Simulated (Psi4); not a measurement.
**BBrF2 (SMILES FB(F)Br) at B2PLYP/aug-cc-pVDZ (density fitting for correlation)**

What is the energy change on altering one bond length of BBrF2 at B2PLYP/aug-cc-pVDZ (density fitting for correlation)? 

The calculation is run with Psi4 1.11.

1 further run of the same task is left out (set aside as unsound or not needed). Runs told in other sessions of the task aren't counted.

**1. The system as given**

BBrF2: 4 atoms, total charge 0, spin state singlet. SMILES: `FB(F)Br`. The shape is that of a PBE0-D4/def2-TZVP optimisation.

Bond lengths: F1–B2 1.309 Å, B2–F3 1.309 Å, B2–Br4 1.903 Å. Angles: F1–B2–F3 119.2°, F1–B2–Br4 120.4°, F3–B2–Br4 120.4°.

**2. The energy at B2PLYP/aug-cc-pVDZ (density fitting for correlation)**

The input, input.inp:

```
memory 2200 mb

molecule {
  0 1
  F
  B 1 1.309009
  F 2 1.309017 1 119.21827
  Br 2 1.902693 1 120.39094 3 179.99943
  units angstrom
  symmetry c1
}

set puream true
set e_convergence 1e-09
set d_convergence 1e-08
set scf_type pk
set dft_radial_points 99
set dft_spherical_points 590
set num_frozen_docc 12

E, wfn = energy('b2plyp/aug-cc-pVDZ', return_wfn=True)
print_variables()
```

On the command line:

```console
$ psi4 -i input.inp -o input.out -n 1
```

input.out:

```text
[...]
  Running in c1 symmetry.
[...]
  Nuclear repulsion =  222.994929387424236
[...]
  Multiplicity = 1
[...]
  Nalpha       = 29
  Nbeta        = 29
[...]
    Number of basis functions: 105
[...]
   @RKS iter   1: -2797.88704913875654   -1.81166e+00   7.06933e-03 ADIIS/DIIS
[...]
   @RKS iter  10: -2798.05879586597302   -3.04681e-11   6.95615e-09 DIIS
[...]
    Orbital Energies [Eh]
    ---------------------
    Doubly Occupied:
       1A   -485.912072     2A    -63.664037     3A    -57.288020
       4A    -57.286612     5A    -57.286194     6A    -25.425963
       7A    -25.425955     8A     -9.210981     9A     -7.298913
      10A     -6.948540    11A     -6.941828    12A     -6.940235
      13A     -2.904488    14A     -2.902245    15A     -2.900841
      16A     -2.894705    17A     -2.894636    18A     -1.449949
      19A     -1.420445    20A     -0.919214    21A     -0.714860
      22A     -0.669791    23A     -0.622205    24A     -0.619514
      25A     -0.561855    26A     -0.552233    27A     -0.471148
      28A     -0.386784    29A     -0.376388
[...]
  @RKS Final Energy: -2798.05879586597302
   => Energetics <=
    Nuclear Repulsion Energy =            222.9949293874242358
    One-Electron Energy =               -4337.1720176040771548
    Two-Electron Energy =                1371.4866821442581113
    DFT Exchange-Correlation Energy =     -55.3683897935778191
    Empirical Dispersion Energy =           0.0000000000000000
    VV10 Nonlocal Energy =                  0.0000000000000000
    Total Energy =                      -2798.0587958659725700
[...]
 Multipole Moments:
 ------------------------------------------------------------------------------------
     Multipole            Electronic (a.u.)      Nuclear  (a.u.)        Total (a.u.)
 ------------------------------------------------------------------------------------
 L = 1.  Multiply by 2.5417464519 to convert [e a0] to [Debye]
 Dipole X            :          0.0000196           -0.0000241           -0.0000045
 Dipole Y            :          3.3465545           -3.2561802            0.0903742
 Dipole Z            :          1.9626774           -1.9096902            0.0529872
 Magnitude           :                                                    0.1047624
[...]
```

It took 24 s on 1 thread of AMD EPYC 7R43 (Zen 3), shared host; peak memory 1.3 GiB.

**3. The distorted shape, same level**

The input, job.inp:

```
memory 2200 mb

molecule {
  F     -1.562769    -2.033286    -0.349591
  B     -1.475059    -0.730126    -0.262491
  F     -2.559539    -0.007166    -0.383971
  Br     1.556010     0.770190     0.276890
  symmetry c1
}

set {
  basis                aug-cc-pVDZ
  puream               true
  e_convergence        1e-09
  d_convergence        1e-08
  scf_type             pk
  dft_radial_points    99
  dft_spherical_points 590
  num_frozen_docc      12
}

energy('b2plyp')
print_variables()
```

On the command line:

```console
$ psi4 -n 1 job.inp job.out
```

job.out:

```text
[...]
  Running in c1 symmetry.
[...]
  Nuclear repulsion =  161.028557552821695
[...]
  Multiplicity = 1
[...]
  Nalpha       = 29
  Nbeta        = 29
[...]
    Number of basis functions: 105
[...]
   @RKS iter   1: -2797.53119066144154   -1.96542e+00   7.98591e-03 DIIS/ADIIS
[...]
   @RKS iter  13: -2797.89417026081264   -4.09273e-12   6.36235e-09 DIIS
[...]
    Orbital Energies [Eh]
    ---------------------
    Doubly Occupied:
       1A   -485.875484     2A    -63.625134     3A    -57.250231
       4A    -57.247270     5A    -57.247247     6A    -25.498006
       7A    -25.498004     8A     -9.168523     9A     -7.400677
      10A     -6.908341    11A     -6.896902    12A     -6.896830
      13A     -2.863467    14A     -2.859974    15A     -2.859922
      16A     -2.849396    17A     -2.849396    18A     -1.513440
      19A     -1.484231    20A     -0.820552    21A     -0.777709
      22A     -0.728728    23A     -0.678089    24A     -0.674180
      25A     -0.622289    26A     -0.610116    27A     -0.332929
      28A     -0.324463    29A     -0.324211
[...]
  @RKS Final Energy: -2797.89417026081264
   => Energetics <=
    Nuclear Repulsion Energy =            161.0285575528216953
    One-Electron Energy =               -4213.3892360607724186
    Two-Electron Energy =                1309.7316415625457466
    DFT Exchange-Correlation Energy =     -55.2651333154083204
    Empirical Dispersion Energy =           0.0000000000000000
    VV10 Nonlocal Energy =                  0.0000000000000000
    Total Energy =                      -2797.8941702608126434
[...]
 Multipole Moments:
 ------------------------------------------------------------------------------------
     Multipole            Electronic (a.u.)      Nuclear  (a.u.)        Total (a.u.)
 ------------------------------------------------------------------------------------
 L = 1.  Multiply by 2.5417464519 to convert [e a0] to [Debye]
 Dipole X            :          3.8641765           -5.3290525           -1.4648760
 Dipole Y            :          1.9126657           -2.6377629           -0.7250973
 Dipole Z            :          0.6876199           -0.9483001           -0.2606802
 Magnitude           :                                                    1.6551683
[...]
```

It took 23 s on 1 thread of AMD EPYC 7R43 (Zen 3), shared host; peak memory 1.2 GiB.

**4. Summary of results**

At B2PLYP/aug-cc-pVDZ (density fitting for correlation), 12 core orbitals frozen:

| quantity | value |
| --- | --- |
| first shape: total energy | -2798.26117 Eh |
| first shape: HOMO energy (SCF part's orbitals) | -10.24 eV |
| first shape: LUMO energy (SCF part's orbitals) | 0.32 eV |
| first shape: HOMO–LUMO gap (SCF part's orbitals) | 10.56 eV |
| distorted shape: total energy | -2798.10938 Eh |
| distorted shape: HOMO energy (SCF part's orbitals) | -8.82 eV |
| distorted shape: LUMO energy (SCF part's orbitals) | -4.42 eV |
| distorted shape: HOMO–LUMO gap (SCF part's orbitals) | 4.40 eV |
| energy change with the B2–Br4 bond stretched from 1.903 to 3.425 Å | 4.130 eV |

With the B2–Br4 bond stretched from 1.903 to 3.425 Å the energy rises by 4.13 eV (399 kJ/mol). The first shape isn't relaxed at this level, so the change isn't measured from a minimum. A restricted reference can't describe the breaking bond well at this length.
